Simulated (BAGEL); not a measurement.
# [C2CuO2]+ ([Cu(CO)2]+) at HF/cc-pVDZ (density fitting with qzvpp-jkfit)

Aim: the energy change on altering one bond length of [C2CuO2]+ ([Cu(CO)2]+) at HF/cc-pVDZ (density fitting with qzvpp-jkfit), from 2 runs. 

The results are computed with BAGEL 1.2.2.

12 further runs of the same task are left out: 10 that didn't finish, 2 set aside as unsound or not needed.

**1. The system as given**

[C2CuO2]+ has 5 atoms, charge +1, and is taken as a singlet. As SMILES, `[O+]#[C-]->[Cu+]<-[C-]#[O+]`. The shape comes from GFN2-xTB, which is rough for such elements, and wasn't checked as a minimum.

Bond lengths: Cu1–C2 1.931 Å, C2–O3 1.111 Å, Cu1–C4 1.929 Å, C4–O5 1.112 Å. Angles: Cu1–C2–O3 179.5°, C2–Cu1–C4 179.3°, Cu1–C4–O5 179.7°.

**2. The energy at HF/cc-pVDZ (density fitting with qzvpp-jkfit)**

hf.json reads:

```json
{ "bagel" : [

{
  "title" : "molecule",
  "basis" : "cc-pvdz.json",
  "df_basis" : "qzvpp-jkfit",
  "angstrom" : "true",
  "geometry" : [
    { "atom" : "Cu", "xyz" : [       0.003420,       0.013350,      -0.001180 ] },
    { "atom" : "C", "xyz" : [       0.005270,       0.010890,       1.930270 ] },
    { "atom" : "O", "xyz" : [      -0.002280,       0.010930,       3.041690 ] },
    { "atom" : "C", "xyz" : [      -0.000620,      -0.008360,      -1.929680 ] },
    { "atom" : "O", "xyz" : [      -0.005800,      -0.026810,      -3.041090 ] }
  ]
},

{ "title" : "hf", "charge" : 1 },

{ "title" : "print", "file" : "orbitals.molden", "orbitals" : "true" }

]}
```

The basis set cc-pVDZ is read from a file made from the Basis Set Exchange's data (not shown).

The run is started by

```bash
$ BAGEL_NUM_THREADS=1 BAGEL hf.json > hf.out
```

Standard output:

```text
* using 1 threads per process

  ===============================================================
  ===============================================================

  *** Geometry ***

  { "atom" : "Cu", "xyz" : [      0.006463,      0.025228,     -0.002230 ] },
  { "atom" : "C", "xyz" : [      0.009959,      0.020579,      3.647682 ] },
  { "atom" : "O", "xyz" : [     -0.004309,      0.020655,      5.747961 ] },
  { "atom" : "C", "xyz" : [     -0.001172,     -0.015798,     -3.646567 ] },
  { "atom" : "O", "xyz" : [     -0.010960,     -0.050664,     -5.746827 ] },

  Number of auxiliary basis functions:      568

  Since a DF basis is specified, we compute 2- and 3-index integrals:
    o Being stored without compression. Storage requirement is 0.045 GB

  Number of basis functions:       99
  Number of electrons      :       57

    * METHOD: MOLECULE                             0.44

  *** RHF ***

  === Nuclear Repulsion ===
   242.5689493781

      * DIIS with orbital gradients will be used.

  === RHF iteration (cc-pvdz.json) ===
      0      -1863.45623201          0.04077330           0.14
      1      -1861.25129257          0.10316976           0.13
      2      -1864.21758395          0.00873638           0.13
      3      -1864.26559774          0.00322572           0.13
      4      -1864.27180586          0.00050574           0.14
      5      -1864.27207539          0.00013095           0.13
      6      -1864.27209363          0.00002545           0.13
      7      -1864.27209462          0.00000866           0.13
      8      -1864.27209478          0.00000291           0.13
      9      -1864.27209480          0.00000170           0.13
     10      -1864.27209480          0.00000073           0.13
     11      -1864.27209480          0.00000029           0.12
     12      -1864.27209480          0.00000020           0.13
     13      -1864.27209480          0.00000008           0.13
     14      -1864.27209480          0.00000004           0.14
     15      -1864.27209480          0.00000001           0.13
    * SCF iteration converged.

    * Permanent dipole moment:
           (   -0.004509,    -0.009653,    -0.000835) a.u.

    * METHOD: HF                                   2.49

    * METHOD: PRINT                                0.03

  ===============================================================
```

Run time: 3.3 s. Hardware: 1 thread of Arm Neoverse V1, shared host; peak memory 0.17 GiB.

**3. The distorted shape**

job.json reads:

```json
{ "bagel": [

{
  "title": "molecule",
  "basis": "cc-pvdz.json",
  "df_basis": "qzvpp-jkfit",
  "angstrom": true,
  "geometry": [
    { "atom": "Cu", "xyz": [    0.008268,    0.039402,    2.313042 ] },
    { "atom": "C", "xyz": [    0.010118,    0.036942,    4.244492 ] },
    { "atom": "O", "xyz": [    0.002568,    0.036982,    5.355912 ] },
    { "atom": "C", "xyz": [   -0.000620,   -0.008360,   -1.929680 ] },
    { "atom": "O", "xyz": [   -0.005800,   -0.026810,   -3.041090 ] }
  ]
},
{ "title": "hf", "charge": 1 },
{ "title": "print", "file": "orbitals.molden", "orbitals": true }

]}
```

The basis set cc-pVDZ is read from a file made from the Basis Set Exchange's data (not shown).

The run is started by

```bash
$ BAGEL_NUM_THREADS=1 BAGEL job.json > job.out
```

Standard output:

```text
* using 1 threads per process

  ===============================================================
  ===============================================================

  *** Geometry ***

  { "atom" : "Cu", "xyz" : [      0.015624,      0.074459,      4.371016 ] },
  { "atom" : "C", "xyz" : [      0.019120,      0.069810,      8.020927 ] },
  { "atom" : "O", "xyz" : [      0.004853,      0.069886,     10.121207 ] },
  { "atom" : "C", "xyz" : [     -0.001172,     -0.015798,     -3.646567 ] },
  { "atom" : "O", "xyz" : [     -0.010960,     -0.050664,     -5.746827 ] },

  Number of auxiliary basis functions:      568

  Since a DF basis is specified, we compute 2- and 3-index integrals:
    o Being stored without compression. Storage requirement is 0.045 GB

  Number of basis functions:       99
  Number of electrons      :       57

    * METHOD: MOLECULE                             0.43

  *** RHF ***

  === Nuclear Repulsion ===
   192.4432073653

      * DIIS with orbital gradients will be used.

  === RHF iteration (cc-pvdz.json) ===
      0      -1863.42420659          0.04040676           0.14
      1      -1861.46375474          0.09733665           0.14
      2      -1864.20205378          0.00791402           0.14
      3      -1864.24293546          0.00323781           0.14
      4      -1864.25040578          0.00061985           0.14
      5      -1864.25084817          0.00018043           0.14
      6      -1864.25088378          0.00009708           0.14
      7      -1864.25089500          0.00003523           0.14
      8      -1864.25089814          0.00001666           0.14
      9      -1864.25089891          0.00000961           0.14
     10      -1864.25089909          0.00000528           0.14
     11      -1864.25089914          0.00000186           0.13
     12      -1864.25089915          0.00000106           0.13
     13      -1864.25089915          0.00000043           0.14
     14      -1864.25089915          0.00000020           0.14
     15      -1864.25089915          0.00000011           0.14
     16      -1864.25089915          0.00000008           0.14
     17      -1864.25089915          0.00000004           0.14
     18      -1864.25089915          0.00000002           0.14
     19      -1864.25089915          0.00000002           0.14
     20      -1864.25089915          0.00000001           0.14
    * SCF iteration converged.

    * Permanent dipole moment:
           (   -0.007248,    -0.026018,    -1.433839) a.u.

    * METHOD: HF                                   3.29

    * METHOD: PRINT                                0.03

  ===============================================================
```

Run time: 3.9 s. Hardware: 1 thread of Arm Neoverse V1, shared host; peak memory 0.17 GiB.

**4. Outcome**

Level: HF/cc-pVDZ (density fitting with qzvpp-jkfit).

| quantity | value |
| --- | --- |
| first shape: total energy | -1864.27209 Eh |
| first shape: HOMO energy | -19.12 eV |
| first shape: LUMO energy | -4.08 eV |
| first shape: HOMO–LUMO gap | 15.04 eV |
| distorted shape: total energy | -1864.25090 Eh |
| distorted shape: HOMO energy | -18.32 eV |
| distorted shape: LUMO energy | -4.71 eV |
| distorted shape: HOMO–LUMO gap | 13.62 eV |
| energy change with the Cu1–C4 bond stretched from 1.929 to 4.243 Å | 0.577 eV |

In words: With the Cu1–C4 bond stretched from 1.929 to 4.243 Å the energy rises by 0.58 eV (55.6 kJ/mol). The first shape isn't relaxed at this level, so the change isn't measured from a minimum.
